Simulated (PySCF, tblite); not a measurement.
**CH₁₁GeNSi₂: geometry, infrared bands and NMR shifts**

Aim: predict the infrared bands and NMR shifts of CH₁₁GeNSi₂ (`[NH2][GeH2][CH]([SiH3])[SiH3]`).

Computed with tblite 0.8.0 and PySCF 2.14.0, with density-fitted response routines of our own, on a single molecule in the gas phase. Atoms are numbered from 0 throughout.

## 1. Starting geometry

16 atoms, charge 0, multiplicity 1; geometry from: force field or distance geometry start.

Bonds of the start (Å): N0–Ge1 1.87, Ge1–C2 1.93, C2–Si3 1.88, C2–Si4 1.87, N0–H5 1.05, N0–H6 1.05, Ge1–H7 1.56, Ge1–H8 1.56, C2–H9 1.11, Si3–H10 1.47, Si3–H11 1.46, Si3–H12 1.49, Si4–H13 1.47, Si4–H14 1.47, Si4–H15 1.47.

## 2. Optimising the geometry with GFN2-xTB

The job: settings as JSON, then the geometry in Å.

```
{"job": {"kind": "relax", "xc": "GFN2-xTB", "basis": "xTB"}, "charge": 0, "multiplicity": 1}
N      2.654200     0.728500    -0.224800
Ge     1.373800    -0.416000     0.504600
C     -0.292500    -0.272600    -0.452100
Si    -1.004400     1.456200    -0.249400
Si    -1.514800    -1.526100     0.215800
H      2.607400     0.590600    -1.261000
H      2.315000     1.707400    -0.043600
H      1.159300    -0.055200     2.009100
H      1.898800    -1.881600     0.411000
H     -0.128700    -0.464700    -1.528600
H     -2.296600     1.540000    -0.942000
H     -0.078100     2.432400    -0.808200
H     -1.204900     1.727000     1.200100
H     -2.778800    -1.418300    -0.528800
H     -1.753400    -1.264100     1.640000
H     -0.963800    -2.874600     0.046600
```

Launch:

```sh
> OMP_NUM_THREADS=1 python probes_run.py task.json out
```

One launch serves the whole session: the jobs run in the order shown.

**Question.** This job is followed by: GFN2-xTB harmonic vibrations, gas phase; GIAO PBE0/pcSseg-1 NMR shielding, non-relativistic, gas phase. Predict these results of the whole session: strongest single infrared mode (GFN2-xTB); zero-point energy (GFN2-xTB); 13C shifts against TMS (PBE0/pcSseg-1); 1H shifts against TMS (PBE0/pcSseg-1, means over atoms taken as alike); 15N shifts against NH3 (PBE0/pcSseg-1); 73Ge shifts against GeMe4 (PBE0/pcSseg-1); 29Si shifts against TMS (PBE0/pcSseg-1, means over atoms taken as alike).

The runs gave:

| quantity | value |
| --- | --- |
| strongest single infrared mode (GFN2-xTB) | 2254 cm⁻¹, 769 km/mol |
| zero-point energy (GFN2-xTB) | 64.7 kcal/mol |
| 13C shifts against TMS (PBE0/pcSseg-1) | -9.7 ppm |
| 1H shifts against TMS (PBE0/pcSseg-1, means over atoms taken as alike) | 4.62, 4.04, 0.01, -0.67 ppm |
| 15N shifts against NH3 (PBE0/pcSseg-1) | 7.4 ppm |
| 73Ge shifts against GeMe4 (PBE0/pcSseg-1) | -52 ppm |
| 29Si shifts against TMS (PBE0/pcSseg-1, means over atoms taken as alike) | -72.7 ppm |

**Reading.** Relaxing lowered the energy by 0.250 eV in 53 steps; the close pair that moved most is Ge1–C2, from 1.927 to 1.990 Å. All 42 modes are real, so the xTB geometry is a minimum. The strongest single mode, at 2254 cm⁻¹, moves mainly H14 and H12. GFN2-xTB is a fitted tight-binding method: band positions and strengths are rough. Its intensities can rank the bands wrongly. At PBE0/pcSseg-1: The widest tensor belongs to Ge1: span 316 ppm, with a paramagnetic part of -1374 ppm. Spin-orbit coupling is left out, which matters for shieldings and couplings at and beside the heavy atoms.

Wall time with 16 atoms in the input: PBE0/pcSseg-1 NMR shielding in PySCF, 48 s, on one thread of Arm Neoverse N1. The hosts were shared with other jobs, which can slow a run.
